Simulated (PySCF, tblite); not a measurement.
# C3H11AlOSi: Lewis adducts, NMR shifts

What do calculations give for the Lewis adducts, NMR shifts of C3H11AlOSi (`C[Si](C)(C)[O][AlH2]`)?

Computed with tblite 0.8.0 and PySCF 2.14.0 and routines of our own; the level stands in each step. Atoms count from 0.

## Step 1: The system as given

17 atoms, charge 0, multiplicity 1; geometry from: start built from the parent or by distance geometry.

## Step 2: Relaxing the molecule with GFN2-xTB

Job settings and geometry (Å):

```
{"job": {"kind": "relax", "xc": "GFN2-xTB", "basis": "xTB"}, "charge": 0, "multiplicity": 1}
C     -0.116000     1.016900    -1.418300
Si    -0.308600    -0.194200    -0.029200
C      0.083000     0.632600     1.630000
C     -2.074300    -0.767400     0.015800
O      0.701700    -1.592500    -0.234600
Al     2.457500    -1.055100    -0.302100
H     -0.299700     0.507700    -2.388700
H     -0.877100     1.834300    -1.285900
H      0.889700     1.467700    -1.407700
H      1.067200     1.092900     1.608100
H     -0.694000     1.431600     1.797300
H      0.005400    -0.112300     2.446100
H     -2.216300    -1.500200     0.885800
H     -2.734600     0.086700     0.180800
H     -2.329400    -1.259800    -0.924000
H      3.122700    -0.612100    -1.657700
H      3.308600    -0.952900     1.064700
```

Run with:

```
OMP_NUM_THREADS=1 python redox_run.py task.json out
```

The driver reads the jobs from task.json and runs them one after another.

Output:

```text
step      E/eV     max force
  0    -516.05777    2.898
  1    -516.38237    2.150
  2    -516.54452    0.786
  3    -516.60043    0.893
  4    -516.67289    0.616
  5    -516.68768    0.391
  6    -516.70892    0.400
  7    -516.72447    0.482
  8    -516.74630    0.436
  9    -516.76142    0.298
 10    -516.77498    0.212
 11    -516.78744    0.310
 12    -516.79992    0.361
 13    -516.81327    0.385
 14    -516.82978    0.323
 15    -516.84765    0.280
 16    -516.86226    0.409
 17    -516.87262    0.364
 18    -516.88083    0.236
 19    -516.88823    0.210
 20    -516.89601    0.224
 21    -516.90237    0.202
 22    -516.90691    0.178
 23    -516.91181    0.216
 24    -516.91987    0.288
 25    -516.93495    0.409
 26    -516.95973    0.612
 27    -516.98988    0.641
 28    -517.01811    0.498
 29    -517.04447    0.424
 30    -517.06753    0.495
 31    -517.08751    0.484
 32    -517.08675    0.965
 33    -517.11165    0.303
 34    -517.11944    0.227
 35    -517.12876    0.171
 36    -517.13800    0.201
 37    -517.14550    0.193
 38    -517.15122    0.195
 39    -517.15552    0.196
 40    -517.15915    0.188
 41    -517.16185    0.123
 42    -517.16350    0.077
 43    -517.16464    0.108
 44    -517.16570    0.109
 45    -517.16662    0.086
 46    -517.16732    0.049
 47    -517.16790    0.065
 48    -517.16863    0.114
 49    -517.16986    0.144
 50    -517.17186    0.139
 51    -517.17448    0.115
 52    -517.17691    0.101
 53    -517.17849    0.084
 54    -517.17949    0.082
 55    -517.18034    0.078
 56    -517.18124    0.061
 57    -517.18207    0.072
 58    -517.18262    0.056
 59    -517.18288    0.034
 60    -517.18302    0.026
 61    -517.18312    0.030
 62    -517.18319    0.025
 63    -517.18323    0.016
 64    -517.18326    0.013
 65    -517.18329    0.012
 66    -517.18334    0.020
 67    -517.18342    0.037
 68    -517.18357    0.054
 69    -517.18378    0.059
 70    -517.18402    0.042
 71    -517.18423    0.035
 72    -517.18439    0.027
 73    -517.18450    0.026
 74    -517.18458    0.018
 75    -517.18464    0.021
 76    -517.18470    0.021
 77    -517.18479    0.029
 78    -517.18495    0.039
 79    -517.18515    0.036
 80    -517.18533    0.034
 81    -517.18548    0.034
 82    -517.18560    0.031
 83    -517.18574    0.030
 84    -517.18593    0.035
 85    -517.18614    0.029
 86    -517.18633    0.030
 87    -517.18647    0.025
 88    -517.18657    0.025
 89    -517.18665    0.022
 90    -517.18671    0.016
 91    -517.18677    0.016
 92    -517.18681    0.018
 93    -517.18694    0.034
 94    -517.18710    0.045
 95    -517.18730    0.039
 96    -517.18745    0.031
 97    -517.18755    0.019
 98    -517.18763    0.029
 99    -517.18773    0.037
100    -517.18782    0.027
101    -517.18786    0.016
102    -517.18789    0.023
103    -517.18792    0.014
104    -517.18795    0.007
```

Along the way: (not every step is listed)

| step | energy from step 0 (eV) | largest force (eV/Å) |
| --- | --- | --- |
| 0 | 0.0000 | 2.8984 |
| 1 | -0.3246 | 2.1498 |
| 2 | -0.4868 | 0.7865 |
| 3 | -0.5427 | 0.8925 |
| 4 | -0.6151 | 0.6156 |
| 5 | -0.6299 | 0.3912 |
| 6 | -0.6512 | 0.4005 |
| 7 | -0.6667 | 0.4822 |
| 8 | -0.6885 | 0.4363 |
| 17 | -0.8148 | 0.3636 |
| 26 | -0.9020 | 0.6123 |
| 35 | -1.0710 | 0.1710 |
| 44 | -1.1079 | 0.1085 |
| 53 | -1.1207 | 0.0841 |
| 62 | -1.1254 | 0.0250 |
| 71 | -1.1265 | 0.0347 |
| 80 | -1.1276 | 0.0343 |
| 89 | -1.1289 | 0.0218 |
| 98 | -1.1299 | 0.0295 |
| 99 | -1.1300 | 0.0367 |
| 100 | -1.1300 | 0.0272 |
| 101 | -1.1301 | 0.0162 |
| 102 | -1.1301 | 0.0228 |
| 103 | -1.1301 | 0.0141 |
| 104 | -1.1302 | 0.0073 |

Distances of close pairs at the start and the end, largest changes first:

| bond | before (Å) | after (Å) | change (Å) |
| --- | --- | --- | --- |
| O4–Al5 | 1.837 | 1.661 | -0.176 |
| Al5–H16 | 1.613 | 1.535 | -0.078 |
| Si1–O4 | 1.737 | 1.661 | -0.077 |
| C3–H12 | 1.146 | 1.086 | -0.060 |
| C0–Si1 | 1.853 | 1.905 | +0.052 |
| Si1–C3 | 1.857 | 1.905 | +0.049 |
| C2–H10 | 1.127 | 1.086 | -0.041 |
| C0–H7 | 1.125 | 1.085 | -0.039 |

The end geometry stands in the next job.

## Step 3: Vibrational analysis with GFN2-xTB

Job settings and geometry (Å):

```
{"job": {"kind": "ir", "xc": "GFN2-xTB", "basis": "xTB"}, "charge": 0, "multiplicity": 1}
C     -0.335847     1.431637    -1.391104
Si    -0.263892     0.173836     0.037567
C     -0.140344     1.035361     1.732081
C     -1.726784    -1.045458    -0.025916
O      1.124160    -0.715708    -0.162048
Al     2.506805    -1.613592    -0.364237
H     -0.340289     0.929492    -2.354146
H     -1.229808     2.044533    -1.332336
H      0.522949     2.096946    -1.375233
H      0.719452     1.698385     1.773797
H     -1.026034     1.628746     1.936698
H     -0.032837     0.312587     2.535811
H     -1.650199    -1.792187     0.759456
H     -2.674165    -0.530671     0.098343
H     -1.759692    -1.572695    -0.975227
H      3.063822    -1.862737    -1.773143
H      3.228706    -2.194415     0.859817
```

Output:

```text
mode    cm-1     km/mol
  1      12.6      0.00
  2      86.6      0.02
  3      88.0      0.09
  4      88.5      0.12
  5     105.7      0.01
  6     107.3      0.02
  7     165.9      0.69
  8     166.0      0.90
  9     182.2      5.15
 10     262.0     13.16
 11     269.6     15.76
 12     439.0     76.81
 13     470.6     18.41
 14     609.0    184.93
 15     648.4     10.87
 16     737.7     13.46
 17     738.6     11.12
 18     776.4      0.00
 19     795.1      1.95
 20     796.1      1.38
 21     814.4    326.75
 22     856.5    229.49
 23     856.7    244.47
 24     873.5     80.12
 25     997.2    654.51
 26    1372.3     22.77
 27    1372.4     22.34
 28    1374.9      6.08
 29    1477.4      0.01
 30    1479.6      0.00
 31    1480.4      0.09
 32    1482.5      0.31
 33    1484.3      0.44
 34    1486.4      1.65
 35    1821.5    507.14
 36    1834.4     74.60
 37    3033.9      6.61
 38    3035.0     22.49
 39    3035.2     15.98
 40    3037.9     12.49
 41    3040.2     42.89
 42    3043.0     31.32
 43    3047.8      4.30
 44    3048.8      4.28
 45    3052.8     91.89
ZPE 334.859  H(298)-E 368.393  G(298)-E 237.796 kJ/mol  S 438.02 J/(mol K)
```

The strongest bands and the atoms that carry them (share of the mass-weighted mode):

| cm⁻¹ | km/mol | atoms |
| --- | --- | --- |
| 609 | 184.9 | H15 42 %, H16 42 %, Al5 14 % |
| 814 | 326.8 | H16 43 %, H15 43 % |
| 856 | 229.5 | Si1 23 %, H14 17 %, H6 13 %, H12 13 % |
| 857 | 244.5 | Si1 22 %, H9 17 %, H8 14 %, H11 11 % |
| 874 | 80.1 | H10 14 %, H7 13 %, Si1 13 %, H13 13 % |
| 997 | 654.5 | O4 77 %, Al5 13 % |
| 1822 | 507.1 | H15 50 %, H16 44 % |
| 3053 | 91.9 | H13 46 %, H7 27 %, H10 20 % |

## Step 4: Optimising the geometry at PBE0-D3(BJ)/ma-def2-SVP

Settings changed since step 3:

```diff
@@ -1,2 +1,2 @@
-{"job": {"kind": "ir", "xc": "GFN2-xTB", "basis": "xTB"}, "charge": 0, "multiplicity": 1}
+{"job": {"xc": "PBE0", "basis": "ma-def2-SVP", "d3": "d3bj", "grid": 1, "kind": "geom"}, "charge": 0, "multiplicity": 1}
 C     -0.335847     1.431637    -1.391104
```

Output:

```text
step   0  E = -727.44129077  max force = 0.017336
step   1  E = -727.44580899  max force = 0.007524
step   2  E = -727.44569196  max force = 0.004916
step   3  E = -727.44621807  max force = 0.003179
step   4  E = -727.44578918  max force = 0.009383
step   5  E = -727.44607218  max force = 0.006232
step   6  E = -727.44628923  max force = 0.000735
step   7  E = -727.44629538  max force = 0.000229
optimisation converged
```

Wall time 87 s (1 thread of Intel Xeon Platinum 8375C at 2.90GHz, shared host); peak memory 0.71 GiB.

Step by step: (the energy doesn't fall at every step)

| step | energy from step 0 (eV) | largest force component (eV/Å) |
| --- | --- | --- |
| 0 | 0.0000 | 0.8915 |
| 1 | -0.1229 | 0.3869 |
| 2 | -0.1198 | 0.2528 |
| 3 | -0.1341 | 0.1635 |
| 4 | -0.1224 | 0.4825 |
| 5 | -0.1301 | 0.3205 |
| 6 | -0.1360 | 0.0378 |
| 7 | -0.1362 | 0.0118 |

Close pairs (by a distance rule), those that changed most:

| bond | before (Å) | after (Å) | change (Å) |
| --- | --- | --- | --- |
| Al5–H16 | 1.535 | 1.585 | +0.050 |
| Al5–H15 | 1.535 | 1.585 | +0.049 |
| O4–Al5 | 1.661 | 1.695 | +0.035 |
| Si1–C3 | 1.905 | 1.876 | -0.029 |
| Si1–C2 | 1.905 | 1.876 | -0.029 |
| C0–Si1 | 1.905 | 1.876 | -0.029 |
| C3–H13 | 1.085 | 1.102 | +0.017 |
| C2–H10 | 1.086 | 1.102 | +0.016 |

The end geometry stands in the next job.

| at the end point | value |
| --- | --- |
| point group (found at 0.08 Å tolerance) | C1 |
| rotational constants (GHz, main isotopes) | 3.064, 1.247, 1.235 |
| dipole moment (D) | 0.53 |

## Step 5: Single point (C3H11AlOSi): wB97X-D3(BJ)/ma-def2-SVP

Geometry: PBE0-D3(BJ)/ma-def2-SVP.

Job settings and geometry (Å):

```
{"job": {"kind": "sp", "xc": "wB97X", "basis": "ma-def2-SVP", "d3": "d3bj", "grid": 2}, "charge": 0, "multiplicity": 1}
C     -0.452721     1.318671    -1.425560
Si    -0.240287     0.159895     0.034213
C     -0.056908     1.143638     1.620832
C     -1.702548    -1.009187     0.155738
O      1.137598    -0.745719    -0.194573
Al     2.544149    -1.668229    -0.407204
H     -0.509726     0.757587    -2.371530
H     -1.373890     1.915535    -1.328838
H      0.395014     2.018254    -1.497773
H      0.816189     1.813679     1.576533
H     -0.948540     1.764020     1.806492
H      0.073804     0.473265     2.484807
H     -1.582972    -1.710594     0.996449
H     -2.641532    -0.453654     0.310206
H     -1.809537    -1.599278    -0.768132
H      3.088582    -1.889148    -1.879053
H      3.253691    -2.271162     0.875322
```

Output:

```text
coarse grid: 14416 points
cycle   1  E = -727.8151686380  dE =  1.898e-01  |g| = 7.674e-01  |ddm| = 3.896e+00
cycle   2  E = -727.7766440429  dE =  3.852e-02  |g| = 9.349e-01  |ddm| = 1.274e+00
cycle   3  E = -727.9408771406  dE = -1.642e-01  |g| = 6.476e-02  |ddm| = 6.446e-01
cycle   4  E = -727.9419802696  dE = -1.103e-03  |g| = 2.838e-02  |ddm| = 1.065e-01
cycle   5  E = -727.9422119754  dE = -2.317e-04  |g| = 2.888e-03  |ddm| = 3.962e-02
cycle   6  E = -727.9422163744  dE = -4.399e-06  |g| = 7.735e-04  |ddm| = 1.083e-02
final grid: 127744 points
cycle   7  E = -728.0508186390  dE = -1.582e-05  |g| = 5.284e-03  |ddm| = 2.596e-02
cycle   8  E = -728.0508171185  dE =  1.520e-06  |g| = 6.257e-03  |ddm| = 8.060e-03
cycle   9  E = -728.0508242197  dE = -7.101e-06  |g| = 3.058e-04  |ddm| = 3.836e-03
cycle  10  E = -728.0508242433  dE = -2.365e-08  |g| = 1.253e-04  |ddm| = 4.794e-04
cycle  11  E = -728.0508242477  dE = -4.394e-09  |g| = 1.220e-05  |ddm| = 2.369e-04
converged SCF energy = -728.0508242477
```

Run time: 9.2 s. Hardware: 1 thread of Intel Xeon Platinum 8375C at 2.90GHz, shared host; peak memory 0.94 GiB.

## Step 6: Relaxing the molecule with GFN2-xTB

This step treats C3H12AlOSi−, `C[Si](C)(C)[O][AlH3-]`.

Job settings and geometry (Å):

```
{"job": {"kind": "relax", "xc": "GFN2-xTB", "basis": "xTB"}, "charge": -1, "multiplicity": 1}
C     -0.436500     1.312600    -1.430800
Si    -0.251000     0.168500     0.011200
C     -0.039500     1.136000     1.624000
C     -1.705000    -0.994600     0.135100
O      1.134400    -0.749600    -0.183200
Al     2.533200    -1.670000    -0.416000
H     -0.509300     0.763400    -2.382500
H     -1.362400     1.924600    -1.323800
H      0.404000     2.011400    -1.499000
H      0.806800     1.811000     1.581800
H     -0.955500     1.760100     1.799600
H      0.065400     0.466600     2.484700
H     -1.594100    -1.708200     1.013000
H     -2.634100    -0.455600     0.301300
H     -1.817000    -1.582400    -0.767600
H      3.082200    -1.887200    -1.858100
H      3.254900    -2.265000     0.878300
H      3.386700    -0.317000    -0.320300
```

Output:

```text
step      E/eV     max force
  0    -536.26478    3.721
  1    -536.70154    2.293
  2    -536.90245    1.706
  3    -537.24333    1.779
  4    -537.38561    1.600
  5    -537.50151    0.798
  6    -537.53471    0.453
  7    -537.56295    0.354
  8    -537.57735    0.288
  9    -537.58812    0.370
 10    -537.59999    0.362
 11    -537.61065    0.228
 12    -537.61623    0.155
 13    -537.61832    0.117
 14    -537.62002    0.129
 15    -537.62180    0.122
 16    -537.62407    0.159
 17    -537.62645    0.130
 18    -537.62835    0.098
 19    -537.62972    0.101
 20    -537.63108    0.114
 21    -537.63258    0.130
 22    -537.63376    0.082
 23    -537.63443    0.064
 24    -537.63487    0.055
 25    -537.63542    0.098
 26    -537.63619    0.126
 27    -537.63696    0.105
 28    -537.63742    0.053
 29    -537.63767    0.042
 30    -537.63793    0.050
 31    -537.63835    0.088
 32    -537.63892    0.110
 33    -537.63958    0.104
 34    -537.64030    0.076
 35    -537.64114    0.085
 36    -537.64216    0.110
 37    -537.64319    0.091
 38    -537.64394    0.080
 39    -537.64449    0.077
 40    -537.64504    0.087
 41    -537.64568    0.119
 42    -537.64638    0.115
 43    -537.64692    0.074
 44    -537.64722    0.037
 45    -537.64739    0.032
 46    -537.64753    0.030
 47    -537.64767    0.033
 48    -537.64783    0.035
 49    -537.64804    0.049
 50    -537.64833    0.060
 51    -537.64873    0.059
 52    -537.64914    0.041
 53    -537.64942    0.031
 54    -537.64958    0.029
 55    -537.64971    0.036
 56    -537.64989    0.042
 57    -537.65019    0.046
 58    -537.65065    0.071
 59    -537.65122    0.084
 60    -537.65175    0.070
 61    -537.65207    0.035
 62    -537.65218    0.018
 63    -537.65221    0.010
```

Step by step: (not every step is listed)

| step | energy from step 0 (eV) | largest force (eV/Å) |
| --- | --- | --- |
| 0 | 0.0000 | 3.7214 |
| 1 | -0.4368 | 2.2935 |
| 2 | -0.6377 | 1.7059 |
| 3 | -0.9786 | 1.7787 |
| 4 | -1.1208 | 1.6001 |
| 5 | -1.2367 | 0.7983 |
| 6 | -1.2699 | 0.4532 |
| 7 | -1.2982 | 0.3541 |
| 8 | -1.3126 | 0.2885 |
| 13 | -1.3535 | 0.1172 |
| 18 | -1.3636 | 0.0977 |
| 23 | -1.3696 | 0.0640 |
| 28 | -1.3726 | 0.0526 |
| 33 | -1.3748 | 0.1037 |
| 38 | -1.3792 | 0.0798 |
| 43 | -1.3821 | 0.0737 |
| 48 | -1.3831 | 0.0354 |
| 53 | -1.3846 | 0.0308 |
| 58 | -1.3859 | 0.0715 |
| 59 | -1.3864 | 0.0841 |
| 60 | -1.3870 | 0.0696 |
| 61 | -1.3873 | 0.0347 |
| 62 | -1.3874 | 0.0181 |
| 63 | -1.3874 | 0.0099 |

Distances of close pairs at the start and the end, largest changes first:

| bond | before (Å) | after (Å) | change (Å) |
| --- | --- | --- | --- |
| Si1–O4 | 1.673 | 1.590 | -0.084 |
| C0–Si1 | 1.850 | 1.917 | +0.067 |
| O4–Al5 | 1.691 | 1.755 | +0.065 |
| Al5–H15 | 1.558 | 1.611 | +0.052 |
| C3–H12 | 1.137 | 1.085 | -0.051 |
| Si1–C3 | 1.866 | 1.917 | +0.051 |
| C2–H10 | 1.122 | 1.087 | -0.035 |
| C0–H7 | 1.115 | 1.087 | -0.028 |

The next job starts from the end point, and lists it.

## Step 7: Vibrational analysis with GFN2-xTB

Job settings and geometry (Å):

```
{"job": {"kind": "ir", "xc": "GFN2-xTB", "basis": "xTB"}, "charge": -1, "multiplicity": 1}
C     -0.496197     1.361370    -1.422616
Si    -0.135297     0.160717     0.027874
C     -0.137072     1.195897     1.641808
C     -1.611080    -1.057969     0.134435
O      1.243901    -0.603294    -0.174550
Al     2.771079    -1.438670    -0.398952
H     -0.589194     0.815759    -2.356632
H     -1.413412     1.925925    -1.274422
H      0.317731     2.069767    -1.541730
H      0.702119     1.884576     1.651196
H     -1.048792     1.776343     1.760495
H     -0.036300     0.552241     2.510524
H     -1.470619    -1.753743     0.955626
H     -2.559646    -0.548527     0.285373
H     -1.687751    -1.644259    -0.775989
H      2.695944    -2.160312    -1.837013
H      2.894491    -2.497930     0.807787
H      3.923168    -0.313254    -0.345437
```

Output:

```text
mode    cm-1     km/mol
  1      16.7      0.00
  2      71.1      2.71
  3      71.8      2.80
  4      75.4      0.65
  5      95.3      0.18
  6      99.1      0.10
  7     168.4      0.30
  8     169.1      0.30
  9     185.3      1.46
 10     256.7     12.64
 11     256.8     12.72
 12     419.3      1.52
 13     500.9     46.27
 14     502.1     46.62
 15     635.3      0.87
 16     706.6     21.90
 17     706.9     22.10
 18     766.5      0.10
 19     773.3    275.58
 20     774.2    268.59
 21     783.6     35.42
 22     784.9     23.41
 23     790.7   1287.12
 24     842.6    279.34
 25     843.4    277.75
 26     845.5      1.46
 27    1081.9    563.42
 28    1365.7      9.39
 29    1366.0      9.30
 30    1368.3      4.74
 31    1430.8    676.84
 32    1433.6    677.75
 33    1499.1      0.02
 34    1504.6      4.01
 35    1504.8      3.56
 36    1508.4      0.48
 37    1508.8      0.02
 38    1514.6      6.78
 39    1518.0     79.66
 40    3014.4      1.49
 41    3015.2      0.39
 42    3022.1    214.58
 43    3035.6      5.24
 44    3038.5     32.74
 45    3040.6     28.52
 46    3042.8     44.97
 47    3044.5     92.74
 48    3046.0     79.43
ZPE 347.191  H(298)-E 381.833  G(298)-E 249.706 kJ/mol  S 443.16 J/(mol K)
```

Which atoms move in the most intense modes:

| cm⁻¹ | km/mol | atoms |
| --- | --- | --- |
| 773 | 275.6 | H16 55 %, H17 22 % |
| 774 | 268.6 | H15 47 %, H17 35 % |
| 791 | 1287.1 | H17 28 %, H15 27 %, H16 27 %, Al5 11 % |
| 843 | 279.3 | Si1 20 %, H14 18 %, H12 14 %, H6 13 % |
| 843 | 277.8 | Si1 19 %, H9 18 %, H8 16 %, H11 11 % |
| 1082 | 563.4 | O4 65 %, Si1 31 % |
| 1431 | 676.8 | H17 62 %, H15 28 % |
| 1434 | 677.8 | H16 57 %, H15 35 % |

## Step 8: Optimising the geometry at PBE0-D3(BJ)/ma-def2-SVP

This step treats C3H12AlOSi−, `C[Si](C)(C)[O][AlH3-]`.

Settings changed since step 7:

```diff
@@ -1,2 +1,2 @@
-{"job": {"kind": "ir", "xc": "GFN2-xTB", "basis": "xTB"}, "charge": -1, "multiplicity": 1}
+{"job": {"xc": "PBE0", "basis": "ma-def2-SVP", "d3": "d3bj", "grid": 1, "kind": "geom"}, "charge": -1, "multiplicity": 1}
 C     -0.496197     1.361370    -1.422616
```

Output:

```text
step   0  E = -728.08646457  max force = 0.019069
step   1  E = -728.09045588  max force = 0.005748
step   2  E = -728.09075584  max force = 0.000997
step   3  E = -728.09076984  max force = 0.000479
step   4  E = -728.09077153  max force = 0.000478
step   5  E = -728.09077620  max force = 0.000382
optimisation converged
```

It took 68 s on 1 thread of Intel Xeon Platinum 8375C at 2.90GHz, shared host; peak memory 0.74 GiB.

Along the way:

| step | energy from step 0 (eV) | largest force component (eV/Å) |
| --- | --- | --- |
| 0 | 0.0000 | 0.9806 |
| 1 | -0.1086 | 0.2956 |
| 2 | -0.1168 | 0.0513 |
| 3 | -0.1172 | 0.0246 |
| 4 | -0.1172 | 0.0246 |
| 5 | -0.1173 | 0.0196 |

Distances of close pairs at the start and the end, largest changes first:

| bond | before (Å) | after (Å) | change (Å) |
| --- | --- | --- | --- |
| O4–Al5 | 1.755 | 1.794 | +0.039 |
| Al5–H16 | 1.610 | 1.645 | +0.034 |
| Al5–H17 | 1.611 | 1.646 | +0.034 |
| Al5–H15 | 1.611 | 1.645 | +0.034 |
| Si1–C2 | 1.917 | 1.894 | -0.023 |
| C0–Si1 | 1.917 | 1.894 | -0.023 |
| Si1–C3 | 1.917 | 1.894 | -0.023 |
| Si1–O4 | 1.590 | 1.610 | +0.021 |

The next job starts from the end point, and lists it.

| at the end point | value |
| --- | --- |
| point group (found at 0.08 Å tolerance) | C1 |
| rotational constants (GHz, main isotopes) | 3.047, 1.171, 1.170 |

## Step 9: Single point (C3H12AlOSi−): wB97X-D3(BJ)/ma-def2-SVP

Geometry: PBE0-D3(BJ)/ma-def2-SVP.

Job settings and geometry (Å):

```
{"job": {"kind": "sp", "xc": "wB97X", "basis": "ma-def2-SVP", "d3": "d3bj", "grid": 2}, "charge": -1, "multiplicity": 1}
C     -0.503920     1.337442    -1.419103
Si    -0.169637     0.171633     0.035995
C     -0.044799     1.234694     1.598775
C     -1.687220    -0.945384     0.229418
O      1.166645    -0.695844    -0.198922
Al     2.730638    -1.539999    -0.443331
H     -0.573877     0.763080    -2.356875
H     -1.438835     1.908227    -1.289106
H      0.327124     2.052813    -1.528728
H      0.810739     1.924931     1.522525
H     -0.958043     1.829357     1.769672
H      0.122225     0.593994     2.479672
H     -1.550281    -1.628963     1.082754
H     -2.612099    -0.366554     0.391461
H     -1.818023    -1.563109    -0.673768
H      2.700510    -2.284415    -1.909493
H      2.921071    -2.647139     0.757899
H      3.940189    -0.425402    -0.392452
```

Output:

```text
coarse grid: 15032 points
cycle   1  E = -728.4446057470  dE = -1.622e-03  |g| = 8.096e-01  |ddm| = 3.912e+00
cycle   2  E = -728.4062159106  dE =  3.839e-02  |g| = 9.966e-01  |ddm| = 1.613e+00
cycle   3  E = -728.5952864050  dE = -1.891e-01  |g| = 7.424e-02  |ddm| = 8.819e-01
cycle   4  E = -728.5966167105  dE = -1.330e-03  |g| = 3.201e-02  |ddm| = 1.295e-01
cycle   5  E = -728.5969153662  dE = -2.987e-04  |g| = 3.688e-03  |ddm| = 5.116e-02
cycle   6  E = -728.5969213727  dE = -6.007e-06  |g| = 7.273e-04  |ddm| = 1.339e-02
final grid: 133112 points
cycle   7  E = -728.7055853711  dE = -1.522e-05  |g| = 4.892e-03  |ddm| = 2.464e-02
cycle   8  E = -728.7055840319  dE =  1.339e-06  |g| = 5.791e-03  |ddm| = 7.901e-03
cycle   9  E = -728.7055901939  dE = -6.162e-06  |g| = 2.835e-04  |ddm| = 3.918e-03
cycle  10  E = -728.7055902136  dE = -1.978e-08  |g| = 1.200e-04  |ddm| = 5.006e-04
cycle  11  E = -728.7055902179  dE = -4.217e-09  |g| = 1.077e-05  |ddm| = 2.457e-04
converged SCF energy = -728.7055902179
```

Run time: 10 s. Hardware: 1 thread of Intel Xeon Platinum 8375C at 2.90GHz, shared host; peak memory 0.94 GiB.

(Continued in part 2 of 4.)
